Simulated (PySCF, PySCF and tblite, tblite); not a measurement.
# C₅H₁₁BO: a path driven as rotation about a bond, and NMR exchange

Aim: the barrier and rate of rotation about a bond in C₅H₁₁BO (`CBC/C=C/OC`), and what it does to NMR lines.

Computed with tblite 0.8.0 (tight binding) and PySCF 2.14.0 (DFT, with response routines of our own); each step states its level. Atoms count from 0 throughout.

## 1. The starting structure

18 atoms, charge 0, multiplicity 1; geometry from: force field or distance geometry start.

Bonds of the start (Å): B1–C2 1.58, B1–H10 1.18, C0–B1 1.60, C0–H7 1.12, C0–H8 1.11, C0–H9 1.10, C2–C3 1.50, C2–H11 1.11, C2–H12 1.11, C3–C4 1.33, C3–H13 1.10, C4–H14 1.10, C4–O5 1.39, C6–H15 1.12, C6–H16 1.10, C6–H17 1.10, O5–C6 1.42.

## 2. GFN2-xTB relaxation, start minimum

The job: settings as JSON, then the geometry in Å.

```
{"job": {"xc": "GFN2-xTB", "basis": "xTB", "kind": "relax"}, "charge": 0, "multiplicity": 1}
C      3.172600    -0.391700     0.344100
B      2.286400    -0.379500    -0.992700
C      0.896900     0.368000    -1.029900
C     -0.129200    -0.275400    -0.151100
C     -1.355000     0.220900    -0.017500
O     -2.290200    -0.400500     0.802300
C     -3.601300     0.114300     0.951800
H      3.398700     0.660000     0.646900
H      2.608700    -0.893700     1.161800
H      4.108700    -0.935700     0.168700
H      2.707800    -0.903900    -1.960500
H      1.036700     1.423200    -0.718000
H      0.512200     0.362000    -2.070300
H      0.126300    -1.180600     0.411200
H     -1.632800     1.126100    -0.570900
H     -4.169600    -0.534900     1.669500
H     -4.119800     0.121900    -0.023200
H     -3.565600     1.137000     1.366200
```

Launch:

```console
$ OMP_NUM_THREADS=1 python ens_run.py task.json out
```

The driver reads the study from task.json and runs its stages one after another.

The log of the run:

```text
step      E/eV     max force
  0    -586.44163    1.083
  1    -586.51365    0.739
  2    -586.56645    0.465
  3    -586.58173    0.366
  4    -586.59433    0.315
  5    -586.60218    0.260
  6    -586.60938    0.198
  7    -586.61397    0.166
  8    -586.61725    0.135
  9    -586.61913    0.113
 10    -586.62065    0.111
 11    -586.62252    0.136
 12    -586.62468    0.129
 13    -586.62638    0.090
 14    -586.62741    0.067
 15    -586.62816    0.069
 16    -586.62888    0.063
 17    -586.62955    0.065
 18    -586.63008    0.052
 19    -586.63057    0.055
 20    -586.63118    0.065
 21    -586.63196    0.073
 22    -586.63281    0.081
 23    -586.63354    0.055
 24    -586.63405    0.062
 25    -586.63440    0.050
 26    -586.63464    0.030
 27    -586.63482    0.026
 28    -586.63496    0.030
 29    -586.63508    0.027
 30    -586.63516    0.024
 31    -586.63522    0.021
 32    -586.63528    0.020
 33    -586.63536    0.023
 34    -586.63544    0.025
 35    -586.63552    0.024
 36    -586.63559    0.024
 37    -586.63568    0.026
 38    -586.63581    0.031
 39    -586.63596    0.037
 40    -586.63612    0.040
 41    -586.63632    0.042
 42    -586.63664    0.054
 43    -586.63723    0.087
 44    -586.63817    0.106
 45    -586.63944    0.105
 46    -586.64122    0.104
 47    -586.64282    0.097
 48    -586.64441    0.163
 49    -586.64530    0.168
 50    -586.64758    0.098
 51    -586.64938    0.090
 52    -586.65109    0.101
 53    -586.65269    0.131
 54    -586.65501    0.119
 55    -586.65776    0.115
 56    -586.66014    0.117
 57    -586.66270    0.154
 58    -586.66645    0.212
 59    -586.67254    0.205
 60    -586.67330    0.365
 61    -586.68502    0.153
 62    -586.68993    0.140
 63    -586.69425    0.347
 64    -586.70073    0.183
 65    -586.70634    0.154
 66    -586.70598    0.612
 67    -586.71884    0.149
 68    -586.72424    0.156
 69    -586.72807    0.464
 70    -586.73441    0.093
 71    -586.73643    0.090
 72    -586.73947    0.213
 73    -586.74123    0.119
 74    -586.74336    0.070
 75    -586.74549    0.094
 76    -586.74812    0.127
 77    -586.75018    0.154
 78    -586.75276    0.128
 79    -586.75531    0.155
 80    -586.75851    0.098
 81    -586.76047    0.124
 82    -586.76257    0.099
 83    -586.76410    0.088
 84    -586.76594    0.082
 85    -586.76692    0.105
 86    -586.76767    0.076
 87    -586.76832    0.074
 88    -586.76923    0.111
 89    -586.76985    0.067
 90    -586.77029    0.036
 91    -586.77058    0.034
 92    -586.77078    0.035
 93    -586.77110    0.038
 94    -586.77131    0.037
 95    -586.77154    0.041
 96    -586.77181    0.038
 97    -586.77212    0.043
 98    -586.77237    0.038
 99    -586.77255    0.031
100    -586.77267    0.031
101    -586.77279    0.032
102    -586.77295    0.036
103    -586.77315    0.034
104    -586.77337    0.035
105    -586.77359    0.038
106    -586.77387    0.046
107    -586.77426    0.055
108    -586.77480    0.056
109    -586.77537    0.056
110    -586.77585    0.046
111    -586.77626    0.051
112    -586.77663    0.049
113    -586.77697    0.043
114    -586.77724    0.042
115    -586.77748    0.042
116    -586.77774    0.040
117    -586.77805    0.034
118    -586.77835    0.037
119    -586.77861    0.040
120    -586.77883    0.037
121    -586.77903    0.030
122    -586.77921    0.024
123    -586.77935    0.022
124    -586.77945    0.024
125    -586.77954    0.024
126    -586.77964    0.024
127    -586.77978    0.027
128    -586.77995    0.029
129    -586.78013    0.031
130    -586.78030    0.028
131    -586.78047    0.034
132    -586.78064    0.037
133    -586.78088    0.037
134    -586.78115    0.048
135    -586.78149    0.049
136    -586.78191    0.047
137    -586.78242    0.050
138    -586.78297    0.058
139    -586.78353    0.067
140    -586.78405    0.060
141    -586.78461    0.061
142    -586.78515    0.068
143    -586.78555    0.074
144    -586.78600    0.051
145    -586.78631    0.038
146    -586.78648    0.034
147    -586.78674    0.033
148    -586.78691    0.029
149    -586.78704    0.026
150    -586.78713    0.025
151    -586.78721    0.018
152    -586.78726    0.030
153    -586.78732    0.016
154    -586.78738    0.021
155    -586.78744    0.024
156    -586.78752    0.022
157    -586.78762    0.020
158    -586.78772    0.019
159    -586.78781    0.022
160    -586.78789    0.020
161    -586.78799    0.020
162    -586.78809    0.021
163    -586.78822    0.031
164    -586.78838    0.039
165    -586.78859    0.029
166    -586.78878    0.032
167    -586.78892    0.029
168    -586.78902    0.028
169    -586.78912    0.026
170    -586.78921    0.019
171    -586.78929    0.020
172    -586.78935    0.023
173    -586.78940    0.021
174    -586.78945    0.022
175    -586.78950    0.013
176    -586.78953    0.011
177    -586.78956    0.010
178    -586.78957    0.009
179    -586.78959    0.010
180    -586.78960    0.008
181    -586.78961    0.007
182    -586.78962    0.009
183    -586.78963    0.009
184    -586.78964    0.006
185    -586.78965    0.008
186    -586.78967    0.011
187    -586.78968    0.013
188    -586.78971    0.010
189    -586.78974    0.011
190    -586.78976    0.013
191    -586.78979    0.015
192    -586.78982    0.015
193    -586.78984    0.012
194    -586.78986    0.009
195    -586.78988    0.012
196    -586.78992    0.017
197    -586.78997    0.020
198    -586.79002    0.017
199    -586.79008    0.018
200    -586.79013    0.022
201    -586.79020    0.028
202    -586.79031    0.041
203    -586.79046    0.038
204    -586.79059    0.026
205    -586.79068    0.026
206    -586.79076    0.024
207    -586.79084    0.022
208    -586.79091    0.019
209    -586.79094    0.015
210    -586.79097    0.013
211    -586.79100    0.017
212    -586.79102    0.009
213    -586.79104    0.008
214    -586.79105    0.008
215    -586.79106    0.009
216    -586.79107    0.010
217    -586.79108    0.006
218    -586.79108    0.005
219    -586.79109    0.005
220    -586.79109    0.004
221    -586.79110    0.003
```

Hardware: 1 thread of Arm Neoverse V1, shared host.

Gain 0.349 eV; displacement 0.81 Å root mean square.

## 3. Relaxed scan, rotation

The job: settings as JSON, then the geometry in Å.

```
{"job": {"xc": "GFN2-xTB", "basis": "xTB", "coordinate": [["t", [3, 4, 5, 6], 0.5], ["t", [14, 4, 5, 6], 0.5]], "kind": "drive"}, "charge": 0, "multiplicity": 1}
C      2.643781    -0.226792     0.599331
B      2.308417     0.179340    -0.877185
C      0.847746     0.030093    -1.466233
C     -0.167769    -0.605039    -0.571312
C     -1.205181     0.035940    -0.054892
O     -2.090473    -0.574000     0.796437
C     -3.197633     0.204825     1.168629
H      3.478703     0.322721     1.028239
H      1.792959    -0.150309     1.272457
H      2.938327    -1.277961     0.599524
H      3.149095     0.588819    -1.586795
H      0.496816     1.024081    -1.762100
H      0.904293    -0.543051    -2.398414
H     -0.017904    -1.644270    -0.319955
H     -1.401773     1.081410    -0.271675
H     -3.781755    -0.399330     1.860932
H     -3.818203     0.461295     0.301908
H     -2.888205     1.129787     1.669447
```

The log of the run:

```text
point  coordinate     E/eV
  0    -69.700     -586.78397
  1    -54.800     -586.76927
  2    -40.000     -586.73401
  3    -25.000     -586.69254
  4     -9.900     -586.64891
  5      5.300     -586.62293
  6     20.600     -586.63546
  7     35.900     -586.67358
  8     51.100     -586.74102
  9     65.900     -586.80292
 10     80.600     -586.84814
 11     95.300     -586.85745
```

The highest point is number 5, 3.7 kcal/mol above the first.

## 4. Nudged elastic band, leg 1

The job, as its differences from that of step 3:

```diff
@@ -1,2 +1,2 @@
-{"job": {"xc": "GFN2-xTB", "basis": "xTB", "coordinate": [["t", [3, 4, 5, 6], 0.5], ["t", [14, 4, 5, 6], 0.5]], "kind": "drive"}, "charge": 0, "multiplicity": 1}
+{"job": {"xc": "GFN2-xTB", "basis": "xTB", "kind": "neb"}, "charge": 0, "multiplicity": 1}
 C      2.643781    -0.226792     0.599331
```

The log of the run:

```text
image   E - E0 / eV
  0       0.0000
  1       0.0391
  2       0.1377
  3       0.1448
  4       0.0050
  5      -0.0627
  6      -0.0809
```

The highest point is number 3, 3.3 kcal/mol above the first.

## 5. Saddle search, leg 1

The job: settings as JSON, then the geometry in Å.

```
{"job": {"xc": "GFN2-xTB", "basis": "xTB", "kind": "saddle"}, "charge": 0, "multiplicity": 1}
C      2.572412    -0.356948     0.535999
B      2.193133    -0.077471    -0.958183
C      0.703379     0.222991    -1.405808
C     -0.371393    -0.170093    -0.444187
C     -0.901464     0.655507     0.445193
O     -1.839256     0.326693     1.402462
C     -3.087621    -0.113962     0.921577
H      3.425784     0.240065     0.855183
H      1.757720    -0.193894     1.236716
H      2.890594    -1.395052     0.641602
H      3.032827    -0.046267    -1.777692
H      0.672010     1.309336    -1.548598
H      0.491331    -0.213446    -2.384900
H     -0.682899    -1.205666    -0.474921
H     -0.584045     1.691433     0.515122
H     -3.667672    -0.404443     1.796304
H     -2.999222    -0.968256     0.244349
H     -3.605619     0.699473     0.399782
```

The log of the run:

```text
step      E/eV     max force
  0    -586.64629   0.0497
  1    -586.64252   0.0743
  2    -586.63569   0.1879
  3    -586.64122   0.0471
  4    -586.63893   0.0593
  5    -586.63716   0.0781
  6    -586.63624   0.0581
  7    -586.63563   0.1088
  8    -586.63615   0.0331
  9    -586.63612   0.0393
 10    -586.63655   0.0304
 11    -586.63692   0.0312
 12    -586.63700   0.0066
 13    -586.63593   0.1751
 14    -586.63702   0.0201
 15    -586.63704   0.0212
 16    -586.63707   0.0020
lowest wavenumbers (cm-1): -120.4 43.6 70.1 85.2 117.3 162.9
```

Hardware: 1 thread of Arm Neoverse V1, shared host.

Point group C1; 1 imaginary mode, 120i cm⁻¹, carried by C6, O5, H14, C4. Steps downhill from it reached both ends.

## 6. Shieldings, start: BHandHLYP/pcSseg-1

The job: settings as JSON, then the geometry in Å.

```
{"job": {"kind": "nmr", "xc": "BHandHLYP", "basis": "pcSseg-1", "pop": false}, "charge": 0, "multiplicity": 1}
C      2.643781    -0.226792     0.599331
B      2.308417     0.179340    -0.877185
C      0.847746     0.030093    -1.466233
C     -0.167769    -0.605039    -0.571312
C     -1.205181     0.035940    -0.054892
O     -2.090473    -0.574000     0.796437
C     -3.197633     0.204825     1.168629
H      3.478703     0.322721     1.028239
H      1.792959    -0.150309     1.272457
H      2.938327    -1.277961     0.599524
H      3.149095     0.588819    -1.586795
H      0.496816     1.024081    -1.762100
H      0.904293    -0.543051    -2.398414
H     -0.017904    -1.644270    -0.319955
H     -1.401773     1.081410    -0.271675
H     -3.781755    -0.399330     1.860932
H     -3.818203     0.461295     0.301908
H     -2.888205     1.129787     1.669447
```

The log of the run:

```text
coarse grid: 14424 points
cycle   1  E = -296.8547157362  dE =  8.744e-01  |g| = 5.530e-01  |ddm| = 3.532e+00
cycle   2  E = -296.8717349600  dE = -1.702e-02  |g| = 5.258e-01  |ddm| = 8.125e-01
cycle   3  E = -296.9225234174  dE = -5.079e-02  |g| = 6.924e-02  |ddm| = 4.124e-01
cycle   4  E = -296.9232559316  dE = -7.325e-04  |g| = 2.843e-02  |ddm| = 5.597e-02
cycle   5  E = -296.9234391897  dE = -1.833e-04  |g| = 7.377e-03  |ddm| = 2.731e-02
cycle   6  E = -296.9234506689  dE = -1.148e-05  |g| = 2.297e-03  |ddm| = 7.312e-03
cycle   7  E = -296.9234520573  dE = -1.388e-06  |g| = 5.427e-04  |ddm| = 2.228e-03
final grid: 137552 points
cycle   8  E = -296.9661659102  dE = -2.253e-05  |g| = 3.602e-03  |ddm| = 1.598e-02
cycle   9  E = -296.9661670168  dE = -1.107e-06  |g| = 2.974e-03  |ddm| = 4.764e-03
cycle  10  E = -296.9661689975  dE = -1.981e-06  |g| = 3.891e-04  |ddm| = 2.083e-03
cycle  11  E = -296.9661690211  dE = -2.363e-08  |g| = 1.550e-04  |ddm| = 3.705e-04
cycle  12  E = -296.9661690260  dE = -4.863e-09  |g| = 2.489e-05  |ddm| = 1.477e-04
cycle  13  E = -296.9661690261  dE = -1.553e-10  |g| = 9.087e-06  |ddm| = 2.889e-05
converged SCF energy = -296.9661690261

GIAO shielding tensors (ppm)
atom      isotropic    diamagn.    paramagn.     s11        s22        s33       span
  0 C      173.924     251.602     -77.679    149.009    178.597    194.165     45.156
  1 B       13.667     188.644    -174.977    -65.748    -15.124    121.873    187.621
  2 C      153.898     249.308     -95.410    134.592    158.806    168.298     33.706
  3 C       71.244     257.992    -186.748    -33.971     88.353    159.350    193.321
  4 C       31.065     256.895    -225.830    -71.148     79.223     85.120    156.268
  5 O      265.516     398.661    -133.145    176.527    292.385    327.634    151.106
  6 C      128.002     240.818    -112.816     97.302    104.448    182.258     84.956
  7 H       30.690      28.620       2.070     26.992     28.203     36.875      9.883
  8 H       30.334      33.655      -3.321     25.555     30.467     34.980      9.424
  9 H       31.605      29.613       1.991     26.738     30.380     37.696     10.958
 10 H       24.274      29.365      -5.091     19.011     26.859     26.952      7.942
 11 H       30.157      31.698      -1.541     25.573     30.516     34.383      8.810
 12 H       29.639      29.824      -0.185     24.669     28.529     35.720     11.051
 13 H       26.530      34.816      -8.286     24.627     25.868     29.095      4.468
 14 H       26.014      35.497      -9.482     23.264     24.577     30.202      6.938
 15 H       28.101      27.257       0.844     24.270     26.090     33.944      9.674
 16 H       28.419      27.725       0.694     24.871     26.247     34.137      9.266
 17 H       28.443      29.142      -0.699     24.963     26.496     33.870      8.907
```

Run time: 20 s. Hardware: 1 thread of Arm Neoverse V1, shared host; peak memory 0.79 GiB.

This run: HOMO -7.11 eV, LUMO 0.32 eV; dipole 1.44 D.

## 7. Shieldings, saddle of leg 1: BHandHLYP/pcSseg-1

The job: settings as JSON, then the geometry in Å.

```
{"job": {"kind": "nmr", "xc": "BHandHLYP", "basis": "pcSseg-1", "pop": false}, "charge": 0, "multiplicity": 1}
C      2.655698    -0.444838     0.489349
B      2.247416     0.031032    -0.946357
C      0.731399     0.264481    -1.339573
C     -0.276388    -0.134311    -0.314553
C     -1.014321     0.714091     0.382450
O     -1.892067     0.326306     1.379494
C     -3.144721    -0.115379     0.908721
H      3.655915    -0.138063     0.786330
H      1.952975    -0.137782     1.260863
H      2.657378    -1.536718     0.497218
H      3.061326     0.210689    -1.772179
H      0.610990     1.327985    -1.569711
H      0.516954    -0.264708    -2.273636
H     -0.371774    -1.195202    -0.123640
H     -0.954976     1.789385     0.232492
H     -3.722401    -0.394266     1.788404
H     -3.043702    -0.983625     0.247734
H     -3.669700     0.680922     0.366594
```

The log of the run:

```text
coarse grid: 14424 points
cycle   1  E = -296.8512440767  dE =  8.533e-01  |g| = 5.564e-01  |ddm| = 3.522e+00
cycle   2  E = -296.8681434489  dE = -1.690e-02  |g| = 5.324e-01  |ddm| = 8.156e-01
cycle   3  E = -296.9189385103  dE = -5.080e-02  |g| = 6.761e-02  |ddm| = 4.506e-01
cycle   4  E = -296.9196476201  dE = -7.091e-04  |g| = 2.772e-02  |ddm| = 5.814e-02
cycle   5  E = -296.9198253696  dE = -1.777e-04  |g| = 6.538e-03  |ddm| = 2.795e-02
cycle   6  E = -296.9198343708  dE = -9.001e-06  |g| = 2.328e-03  |ddm| = 6.848e-03
final grid: 137552 points
cycle   7  E = -296.9620045231  dE = -2.062e-05  |g| = 4.459e-03  |ddm| = 1.723e-02
cycle   8  E = -296.9620034797  dE =  1.043e-06  |g| = 4.967e-03  |ddm| = 6.785e-03
cycle   9  E = -296.9620091390  dE = -5.659e-06  |g| = 5.240e-04  |ddm| = 3.915e-03
cycle  10  E = -296.9620092001  dE = -6.112e-08  |g| = 1.044e-04  |ddm| = 5.108e-04
cycle  11  E = -296.9620092030  dE = -2.875e-09  |g| = 1.840e-05  |ddm| = 1.323e-04
cycle  12  E = -296.9620092031  dE = -8.049e-11  |g| = 8.952e-06  |ddm| = 2.141e-05
converged SCF energy = -296.9620092031

GIAO shielding tensors (ppm)
atom      isotropic    diamagn.    paramagn.     s11        s22        s33       span
  0 C      173.950     251.488     -77.537    148.675    178.518    194.657     45.981
  1 B       13.796     188.559    -174.763    -64.932    -15.941    122.261    187.193
  2 C      154.066     249.991     -95.925    135.694    157.125    169.378     33.685
  3 C       55.391     259.996    -204.605    -63.598     71.803    157.969    221.567
  4 C       27.992     253.962    -225.970    -84.210     76.135     92.052    176.262
  5 O      282.552     399.351    -116.799    224.804    269.156    353.696    128.891
  6 C      123.388     241.461    -118.073     86.689    104.176    179.300     92.611
  7 H       30.652      28.091       2.561     26.924     28.113     36.919      9.995
  8 H       30.346      33.082      -2.735     25.510     30.659     34.869      9.359
  9 H       31.618      30.065       1.553     26.714     30.539     37.601     10.887
 10 H       24.263      29.284      -5.021     19.046     26.767     26.977      7.932
 11 H       30.090      31.522      -1.433     25.529     30.290     34.450      8.921
 12 H       29.714      30.468      -0.754     24.925     28.736     35.482     10.557
 13 H       26.123      35.682      -9.559     23.253     25.463     29.653      6.400
 14 H       25.365      33.576      -8.211     22.839     24.312     28.944      6.104
 15 H       28.008      27.694       0.315     24.461     25.622     33.942      9.482
 16 H       28.556      29.799      -1.243     24.908     27.364     33.395      8.487
 17 H       28.394      28.093       0.301     24.910     26.212     34.061      9.151
```

It took 19 s on 1 thread of Arm Neoverse V1, shared host; peak memory 0.81 GiB.

In short: HOMO -7.81 eV, LUMO 0.22 eV; dipole 1.43 D.

(Continued in part 2 of 2.)
